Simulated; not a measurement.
# TePb: a surface, (100), 2 layers

What do the surfaces of TePb (100), 2 layers cost, and how tightly do they hold an electron? The runs shown use PAW. Its runs: bulk cell relaxed (PAW); bulk in the slab's orientation (PAW); the reference run (PAW); atoms relaxed (PAW); spin-orbit coupling on (PAW); no images along the normal (PAW).

Computed with an electronic-structure code (DFT PBE, with the methods named in each step, unless a step's input says otherwise).

## 1. The system as given

The structure is cubic, space group Fm-3m (No. 225). Conventional cell: a = 6.171 Å, b = 6.171 Å, c = 6.171 Å, α = 90.00°, β = 90.00°, γ = 90.00°. Around Pb (site symmetry m-3m) lie 6 Te at 3.09 Å. Te (site symmetry m-3m) is surrounded by 6 Pb at 3.09 Å.

As a file:

```xyz
2
Lattice="0.0000 3.0854 3.0854 3.0854 0.0000 3.0854 3.0854 3.0854 0.0000" Properties=species:S:1:pos:R:3 pbc="T T T"
Pb    0.0000    0.0000    0.0000
Te    3.0854    3.0854    3.0854
```

Atoms are numbered in the order of the input: Pb1, Te2.

## 2. Bulk cell relaxed, PAW

Contents of input.yaml:

```yaml
crystal:
  lattice:
    - [0.0, 3.085379018, 3.085379018]
    - [3.085379018, 0.0, 3.085379018]
    - [3.085379018, 3.085379018, 0.0]
  atoms:
    - { symbol: Pb, position: [0.0, 0.0, 0.0] }
    - { symbol: Te, position: [0.5, 0.5, 0.5] }
kpoints:
  mp_grid: { grid: [9, 9, 9] }
scf:
  occupations: { method: fermi_dirac, width: 0.02 }
hamiltonian:
  xc: pbe
  pseudopotentials: { kind: paw }
output:
  forces: true
  stress: true
relax:
  f_tol: 0.005
  max_steps: 40
  cell: {}
```

Launch:

```bash
> dft run input.yaml --threads 1 --pin off --max-ram 3584MiB --backend cpu --events-out ev --progress --plain --runs-dir out
```

What it wrote:

```text
Engine: dft
Pseudopotentials: kind: paw
Pseudopotential: Pb, paw, valence charge 14, recommended cutoff 420 eV (normal)
Pseudopotential: Te, paw, valence charge 16, recommended cutoff 420 eV (normal)
Functional definition: PBE
  parameter kappa = 0.804
  parameter beta = 0.06672455060314922
  exchange = pbe_x(kappa = kappa, mu = beta*pi^2/3)
  correlation = pbe_c(beta = beta)
Crystal: 2 atoms, lattice volume = 58.743 Å³
Basis set: ecut = 420 eV, 1139 PW (Γ), exchange–correlation on 60×60×60 points (8 copies of the dense FFT grid, shifted against one another)
Bands: 19, of which v1, the nominal top of the filled ones, is band 15 counted from 1 (14 counted from 0)
Symmetry: 48 space group operations
Space group: Fm-3m (ITA 225), of the structure as read, at distance tolerance 3.9e-5 Å
k-points: 35 of 729
Non-local potential: Pb, projectors of the file, l = 0: 2, l = 1: 2, l = 2: 2, l = 3: 2
Non-local potential: Te, projectors of the file, l = 0: 2, l = 1: 2, l = 2: 2, l = 3: 2
PAW form: soft (Blöchl's): semilocal exchange-correlation on the pseudo side does not see the compensation charge
PAW one-centre angular grid: Pb, 590 points (default); XC on 64 Gauss nodes
PAW one-centre angular grid: Te, 590 points (default); XC on 64 Gauss nodes
Initial density: superposition of atomic densities (neutral atoms: chi_scale 0, normalization atom), corrected by the library's trained network
Initial wavefunctions: pseudopotential atomic-orbital guess
Functional: x = pbe(κ = 0.804, μ = 0.2195149727645171), c = pbe(β = 0.06672455060314922)
SCF iter   1: F=—  HF=-18886.836263 eV  |F-HF|=—  |Δ(HF+E_count)|=         —  Δρ=6.14e-4  dr2=1.22e-4  ethr=1.77e-3  ⟨swp⟩=6.8  Hψ=3590  notcnv=0
preconditioner: auto → none  [insulator: Δε(μ)=0.644 eV  Ē_g=15.193 eV  σ=0.020 eV  W_gap=1.00  n_scr=14 (ndim 8)  ℏωp=21.7 eV  f_vac=0.003  D(μ)=0.00/eV (n_scr^D=0)  ε∞_Penn≈3.0]
SCF iter   2: F=—  HF=-18886.834628 eV  |F-HF|=—  |Δ(HF+E_count)|=   1.63e-3  Δρ=5.41e-4  dr2=1.14e-4  ethr=4.08e-7  ⟨swp⟩=3.0  Hψ=1829  notcnv=0
SCF iter   3: F=—  HF=-18886.834607 eV  |F-HF|=—  |Δ(HF+E_count)|=   2.11e-5  Δρ=3.29e-4  dr2=3.31e-5  ethr=3.80e-7  ⟨swp⟩=2.0  Hψ=1190  notcnv=0
SCF iter   4: F=—  HF=-18886.834633 eV  |F-HF|=—  |Δ(HF+E_count)|=   2.60e-5  Δρ=1.05e-4  dr2=2.93e-6  ethr=1.10e-7  ⟨swp⟩=2.0  Hψ=1190  notcnv=0
SCF iter   5: F=—  HF=-18886.834646 eV  |F-HF|=—  |Δ(HF+E_count)|=   1.26e-5  Δρ=8.91e-5  dr2=3.90e-6  ethr=9.78e-9  ⟨swp⟩=2.0  Hψ=1190  notcnv=0
SCF iter   6: F=—  HF=-18886.834643 eV  |F-HF|=—  |Δ(HF+E_count)|=   2.50e-6  Δρ=3.83e-5  dr2=6.65e-7  ethr=9.78e-9  ⟨swp⟩=2.0  Hψ=1132  notcnv=0
SCF iter   7: F=-18886.834643 eV  HF=-18886.834643 eV  |F-HF|=2.00e-8  |Δ(HF+E_count)|=   5.10e-7  Δρ=5.88e-6  dr2=1.42e-8  ethr=3.33e-10  ⟨swp⟩=3.4  Hψ=2872  notcnv=0
SCF 1 converged in 7 iterations: F = -18886.834643 eV  dr2 = 1.42e-8
relax step   1: F+E_penalty+E_count = -18886.83464265 eV  Δ(F+E_penalty+E_count) = +0.000e0 eV  max|allowed force component| = 1.486e-29 eV/Å  Δτ_max = 0.0000 Å  P = +11.039 GPa  Ω = 58.743 Å³  (7 SCF iters, dr2 threshold 1.00e-7 eV, accepted)
Crystal: 2 atoms, lattice volume = 67.760 Å³
Basis set: ecut = 420 eV, 1363 PW (Γ), exchange–correlation on 60×60×60 points (8 copies of the dense FFT grid, shifted against one another)
Initial density: handed on by an earlier stage of this run
Initial wavefunctions: those handed on with the density
iter 1 solved again at ethr=1.77e-5 eV; its pass at ethr=3.10e-3 eV (dr2=5.30e-3 eV) is discarded
SCF iter   1: F=—  HF=-18887.165931 eV  |F-HF|=—  |Δ(HF+E_count)|=         —  Δρ=2.38e-3  dr2=5.03e-3  ethr=1.77e-5  ⟨swp⟩=2.0  Hψ=4987  notcnv=0
preconditioner: auto → none  [insulator: Δε(μ)=0.925 eV  Ē_g=14.711 eV  σ=0.020 eV  W_gap=1.00  n_scr=14 (ndim 8)  ℏωp=20.2 eV  f_vac=0.026  D(μ)=0.00/eV (n_scr^D=0)  ε∞_Penn≈2.9]
SCF iter   2: F=—  HF=-18887.166838 eV  |F-HF|=—  |Δ(HF+E_count)|=   9.07e-4  Δρ=1.16e-3  dr2=1.16e-3  ethr=1.68e-5  ⟨swp⟩=2.0  Hψ=846  notcnv=0
SCF iter   3: F=—  HF=-18887.167482 eV  |F-HF|=—  |Δ(HF+E_count)|=   6.44e-4  Δρ=4.84e-4  dr2=3.09e-4  ethr=3.88e-6  ⟨swp⟩=3.0  Hψ=1297  notcnv=0
SCF iter   4: F=—  HF=-18887.167410 eV  |F-HF|=—  |Δ(HF+E_count)|=   7.23e-5  Δρ=9.30e-5  dr2=4.14e-6  ethr=1.03e-6  ⟨swp⟩=2.6  Hψ=1062  notcnv=0
SCF iter   5: F=—  HF=-18887.167406 eV  |F-HF|=—  |Δ(HF+E_count)|=   3.45e-6  Δρ=2.12e-5  dr2=1.99e-7  ethr=6.67e-10  ⟨swp⟩=4.0  Hψ=2738  notcnv=0
SCF iter   6: F=-18887.167406 eV  HF=-18887.167406 eV  |F-HF|=2.29e-9  |Δ(HF+E_count)|=   1.79e-7  Δρ=2.23e-6  dr2=2.68e-9  ethr=6.62e-10  ⟨swp⟩=3.0  Hψ=2528  notcnv=0
SCF 2 converged in 6 iterations: F = -18887.167406 eV  dr2 = 2.68e-9
relax step   2: F+E_penalty+E_count = -18887.16740638 eV  Δ(F+E_penalty+E_count) = -3.328e-1 eV  max|allowed force component| = 7.678e-29 eV/Å  Δτ_max = 0.0000 Å  P = +1.920 GPa  Ω = 67.760 Å³  energy of the carried Pulay correction = -1.360e-3 eV  (6 SCF iters, dr2 threshold 2.00e-7 eV, accepted)
Crystal: 2 atoms, lattice volume = 70.020 Å³
iter 1 solved again at ethr=9.32e-7 eV; its pass at ethr=3.10e-3 eV (dr2=2.80e-4 eV) is discarded
SCF iter   1: F=—  HF=-18887.183713 eV  |F-HF|=—  |Δ(HF+E_count)|=         —  Δρ=4.89e-4  dr2=2.34e-4  ethr=9.32e-7  ⟨swp⟩=2.9  Hψ=4912  notcnv=0
preconditioner: auto → none  [insulator: Δε(μ)=0.969 eV  Ē_g=14.615 eV  σ=0.020 eV  W_gap=1.00  n_scr=14 (ndim 8)  ℏωp=19.8 eV  f_vac=0.019  D(μ)=0.00/eV (n_scr^D=0)  ε∞_Penn≈2.8]
SCF iter   2: F=—  HF=-18887.183732 eV  |F-HF|=—  |Δ(HF+E_count)|=   1.85e-5  Δρ=2.35e-4  dr2=5.18e-5  ethr=7.78e-7  ⟨swp⟩=1.8  Hψ=702  notcnv=0
SCF iter   3: F=—  HF=-18887.183753 eV  |F-HF|=—  |Δ(HF+E_count)|=   2.15e-5  Δρ=1.04e-4  dr2=1.56e-5  ethr=1.73e-7  ⟨swp⟩=3.0  Hψ=1190  notcnv=0
SCF iter   4: F=-18887.183750 eV  HF=-18887.183750 eV  |F-HF|=8.82e-8  |Δ(HF+E_count)|=   3.49e-6  Δρ=1.89e-5  dr2=1.77e-7  ethr=6.67e-10  ⟨swp⟩=4.1  Hψ=3005  notcnv=0
SCF 3 converged in 4 iterations: F = -18887.183750 eV  dr2 = 1.77e-7
relax step   3: F+E_penalty+E_count = -18887.18374972 eV  Δ(F+E_penalty+E_count) = -1.634e-2 eV  max|allowed force component| = 6.863e-29 eV/Å  Δτ_max = 0.0000 Å  P = +0.479 GPa  Ω = 70.020 Å³  energy of the carried Pulay correction = -1.661e-3 eV  (4 SCF iters, dr2 threshold 2.00e-7 eV, accepted)
Crystal: 2 atoms, lattice volume = 70.806 Å³
Basis set: ecut = 420 eV, 1411 PW (Γ), exchange–correlation on 60×60×60 points (8 copies of the dense FFT grid, shifted against one another)
iter 1 solved again at ethr=2.02e-7 eV; its pass at ethr=3.10e-3 eV (dr2=6.06e-5 eV) is discarded
SCF iter   1: F=—  HF=-18887.184895 eV  |F-HF|=—  |Δ(HF+E_count)|=         —  Δρ=1.65e-4  dr2=2.61e-5  ethr=2.02e-7  ⟨swp⟩=3.1  Hψ=4484  notcnv=0
preconditioner: auto → none  [insulator: Δε(μ)=0.984 eV  Ē_g=14.584 eV  σ=0.020 eV  W_gap=1.00  n_scr=14 (ndim 8)  ℏωp=19.7 eV  f_vac=0.019  D(μ)=0.00/eV (n_scr^D=0)  ε∞_Penn≈2.8]
SCF iter   2: F=—  HF=-18887.184897 eV  |F-HF|=—  |Δ(HF+E_count)|=   1.79e-6  Δρ=8.08e-5  dr2=6.09e-6  ethr=8.69e-8  ⟨swp⟩=1.8  Hψ=697  notcnv=0
SCF iter   3: F=—  HF=-18887.184900 eV  |F-HF|=—  |Δ(HF+E_count)|=   3.35e-6  Δρ=3.60e-5  dr2=1.89e-6  ethr=2.03e-8  ⟨swp⟩=3.0  Hψ=1189  notcnv=0
SCF iter   4: F=-18887.184900 eV  HF=-18887.184900 eV  |F-HF|=9.98e-9  |Δ(HF+E_count)|=   4.33e-7  Δρ=6.82e-6  dr2=2.36e-8  ethr=6.67e-10  ⟨swp⟩=3.6  Hψ=2713  notcnv=0
SCF 4 converged in 4 iterations: F = -18887.184900 eV  dr2 = 2.36e-8
relax step   4: F+E_penalty+E_count = -18887.18489991 eV  Δ(F+E_penalty+E_count) = -1.150e-3 eV  max|allowed force component| = 8.612e-30 eV/Å  Δτ_max = 0.0000 Å  P = +0.034 GPa  Ω = 70.806 Å³  energy of the carried Pulay correction = -1.762e-3 eV  (4 SCF iters, dr2 threshold 2.00e-7 eV, accepted)
Basis set: ecut = 420 eV, 1411 PW (Γ), exchange–correlation on 64×64×64 points (8 copies of the dense FFT grid, shifted against one another)
Initial wavefunctions: pseudopotential atomic-orbital guess (no wavefunctions were taken with the density)
iter 1 solved again at ethr=1.99e-7 eV; its pass at ethr=3.10e-3 eV (dr2=5.97e-5 eV) is discarded
SCF iter   1: F=—  HF=-18887.185312 eV  |F-HF|=—  |Δ(HF+E_count)|=         —  Δρ=3.58e-4  dr2=5.33e-6  ethr=1.99e-7  ⟨swp⟩=3.8  Hψ=5338  notcnv=0
preconditioner: auto → none  [insulator: Δε(μ)=0.983 eV  Ē_g=14.585 eV  σ=0.020 eV  W_gap=1.00  n_scr=14 (ndim 8)  ℏωp=19.7 eV  f_vac=0.018  D(μ)=0.00/eV (n_scr^D=0)  ε∞_Penn≈2.8]
SCF iter   2: F=—  HF=-18887.186139 eV  |F-HF|=—  |Δ(HF+E_count)|=   8.27e-4  Δρ=1.76e-4  dr2=1.06e-6  ethr=1.78e-8  ⟨swp⟩=2.1  Hψ=1051  notcnv=0
SCF iter   3: F=—  HF=-18887.186401 eV  |F-HF|=—  |Δ(HF+E_count)|=   2.62e-4  Δρ=3.07e-5  dr2=1.12e-7  ethr=3.52e-9  ⟨swp⟩=2.9  Hψ=1187  notcnv=0
SCF iter   4: F=—  HF=-18887.186409 eV  |F-HF|=—  |Δ(HF+E_count)|=   7.33e-6  Δρ=7.27e-6  dr2=1.95e-8  ethr=3.73e-10  ⟨swp⟩=2.0  Hψ=1015  notcnv=0
SCF iter   5: F=—  HF=-18887.186409 eV  |F-HF|=—  |Δ(HF+E_count)|=   3.52e-7  Δρ=1.18e-6  dr2=3.19e-10  ethr=6.51e-11  ⟨swp⟩=2.0  Hψ=830  notcnv=0
SCF iter   6: F=-18887.186409 eV  HF=-18887.186409 eV  |F-HF|=2.55e-11  |Δ(HF+E_count)|=   5.79e-9  Δρ=1.58e-7  dr2=1.10e-11  ethr=1.00e-12  ⟨swp⟩=5.0  Hψ=3563  notcnv=0
SCF 5 converged in 6 iterations: F = -18887.186409 eV  dr2 = 1.10e-11
relax step   5: F+E_penalty+E_count = -18887.18640907 eV  Δ(F+E_penalty+E_count) = -1.509e-3 eV  max|allowed force component| = 5.851e-30 eV/Å  Δτ_max = 0.0000 Å  P = +0.036 GPa  Ω = 70.806 Å³  stress off target by 3.57e-2 GPa  SCF on the basis re-selected at this cell (its energy is not comparable with the rows above)  (6 SCF iters)
basis re-selected at this cell: Δ(F+E_penalty+E_count) = -1.509e-3 eV, ΔP = +0.002 GPa vs the last step (what re-selecting the basis moved, of the pressure what is left beyond the Pulay correction that the steps carried, after the strain that the cell walked since its last selection, with what the two solves' SCF thresholds leave and, on support functions, any second-order correction that the steps lacked; it is no measure of the basis error at this ecutwfc). The dense FFT grid was sized anew with the basis: this SCF ran on 32×32×32 points, the steps before it on 30×30×30, so part of this shift can come from that change (see relax.cell in the input reference). This SCF's stress stands 3.57e-2 GPa from its target on what of the cell is left free (relax.cell.stress_tol is 5.00e-2 GPa) and its largest allowed force component is 5.85e-30 eV/Å (relax.f_tol is 5.00e-3 eV/Å): within both
SCF converged after 6 iterations
Free energy (F): -18887.186409 eV
Harris-Foulkes:  -18887.186409 eV  (|F-HF|=2.55e-11)
Internal energy: -18887.186409 eV  (E = F + TS)
E sigma→0 (E₀):  -18887.186409 eV
Fermi energy:    8.375930 eV
--- Per-component energies (eV) ---
  E_band       = -334.613027
  E_kinetic    = 467.059766
  E_local      = -2457.724692  (includes V_loc(G=0)·N_el)
  E_nonlocal   = 39.734976
  E_hartree    = 1282.389508
  E_xc         = -344.970517
  E_vxc        = -236.299099  (∫ρ·V_xc dr)
  E_paw        = -15066.432264  (= ΣΔE_a)
  E_vpaw       = -712.162938  (= ΣTr[D̂ρ^β])
  E_aug_tail   = -0.000157  (compensation charges beyond the density's cutoff)
  E_ewald      = -2807.243029
  E_smearing   = -0.000000  (= −TS)
  E_closure    = 0.000000  (closes the sum)
  Σ components = -18887.186409   (vs F -18887.186409, Δ=0.00e0)
--- Forces (eV/Å), atoms counted from 1 ---
  atom   1  Pb    -0.00000000    -0.00000000     0.00000000
  atom   2  Te     0.00000000    -0.00000000     0.00000000
  max |Σ_I F_I| component: 9.33e-30 eV/Å
--- Stress (GPa, compression-positive) ---
        0.035684      -0.000000      -0.000000
       -0.000000       0.035684       0.000000
       -0.000000      -0.000000       0.035684
  P = ⅓ Tr σ = 0.0357 GPa (0.357 kbar)
--- Relaxed structure (4 steps of the walk, 4 accepted, 1 SCFs on fresh bases) ---
  F+E_penalty+E_count = -18887.18640907 eV   max|allowed force component| = 5.851e-30 eV/Å   (the final SCF, on the basis selected at the relaxed cell)
  cell:  # Å, volume = 70.8059 Å³
    - [1.6878419858966638e-34, 3.2835710072724296, 3.2835710072724296]
    - [3.2835710072724296, 5.509371010568355e-34, 3.2835710072724296]
    - [3.2835710072724296, 3.2835710072724296, -7.643058049343389e-35]
  atoms:
    - { symbol: Pb, position: [1.82061770640696e-35, -1.5605294626351284e-35, -2.600882437727422e-35] }
    - { symbol: Te, position: [0.5, 0.5, 0.5] }
```

It took 10 s on 1 thread of Intel Xeon Platinum 8259CL at 2.50GHz (Skylake/Cascade Lake), shared host; peak memory 0.44 GiB.

The steps of the relaxation:

```tsv
step	energy from step 1 (eV/cell)	largest force component (eV/Å)	pressure (GPa)	volume (Å³)
1	0.0000	0.0000	11.04	58.74
2	-0.3328	0.0000	1.92	67.76
3	-0.3491	0.0000	0.48	70.02
4	-0.3503	0.0000	0.03	70.81
5	-0.3518	0.0000	0.04	70.81
```

Step 1 is the start. Step 5 repeats the geometry before on a plane-wave basis chosen anew for that cell, so the energy can jump there without any move; the table keeps such jumps.

| input's cell | before | after | change |
| --- | --- | --- | --- |
| a (Å) | 4.363 | 4.644 | +6.4 % |
| b (Å) | 4.363 | 4.644 | +6.4 % |
| c (Å) | 4.363 | 4.644 | +6.4 % |
| volume (Å³/atom) | 29.37 | 35.40 | +20.5 % |

## 3. Bulk in the slab's orientation, PAW

Contents of input.yaml:

```yaml
crystal:
  lattice:
    - [3.2835710073, 3.2835710073, 0.0]
    - [-3.2835710073, 3.2835710073, 0.0]
    - [0.0, 0.0, 6.5671420145]
  atoms:
    - { symbol: Pb, position: [0.0, 0.0, 0.0] }
    - { symbol: Pb, position: [0.5, 0.5, 0.5] }
    - { symbol: Te, position: [0.5, 0.5, 0.0] }
    - { symbol: Te, position: [0.0, 0.0, 0.5] }
kpoints:
  mp_grid: { grid: [6, 6, 4] }
scf:
  occupations: { method: fermi_dirac, width: 0.02 }
hamiltonian:
  xc: pbe
  pseudopotentials: { kind: paw }
output:
  forces: true
  stress: true
  eigenvalues: true
```

Launch:

```bash
> dft run input.yaml --threads 1 --pin off --max-ram 3584MiB --backend cpu --events-out ev --progress --plain --runs-dir out
```

What it wrote (excerpt; [...] marks lines left out):

```text
[...]
Pseudopotentials: kind: paw
Pseudopotential: Pb, paw, valence charge 14, recommended cutoff 420 eV (normal)
Pseudopotential: Te, paw, valence charge 16, recommended cutoff 420 eV (normal)
Functional definition: PBE
[...]
Crystal: 4 atoms, lattice volume = 141.612 Å³
Basis set: ecut = 420 eV, 2773 PW (Γ), exchange–correlation on 64×64×90 points (8 copies of the dense FFT grid, shifted against one another)
[...]
  atom   1  Pb     0.00000000    -0.00000000     0.00000000
  atom   2  Pb    -0.00000000    -0.00000000     0.00000000
  atom   3  Te     0.00000000     0.00000000     0.00000000
  atom   4  Te     0.00000000    -0.00000000    -0.00000000
[...]
--- Stress (GPa, compression-positive) ---
       -0.058116      -0.000000       0.000000
        0.000000      -0.058116       0.000000
        0.000000       0.000000       0.230644
  P = ⅓ Tr σ = 0.0381 GPa (0.381 kbar)
--- Band table (eV; the first three rows and the last of 30) ---
[...]
```

Run time: 8 s. Hardware: 1 thread of Intel Xeon Platinum 8259CL at 2.50GHz (Skylake/Cascade Lake), shared host; peak memory 0.49 GiB.

Read from it: pressure 0.04 GPa; gap on the k mesh 0.83 eV.

## 4. The slab

The slab cell holds 4 atoms: a = 4.644 Å, b = 4.644 Å, c = 19.284 Å, α = 90.00°, β = 90.00°, γ = 90.00°.

[end of part 1 of 4]
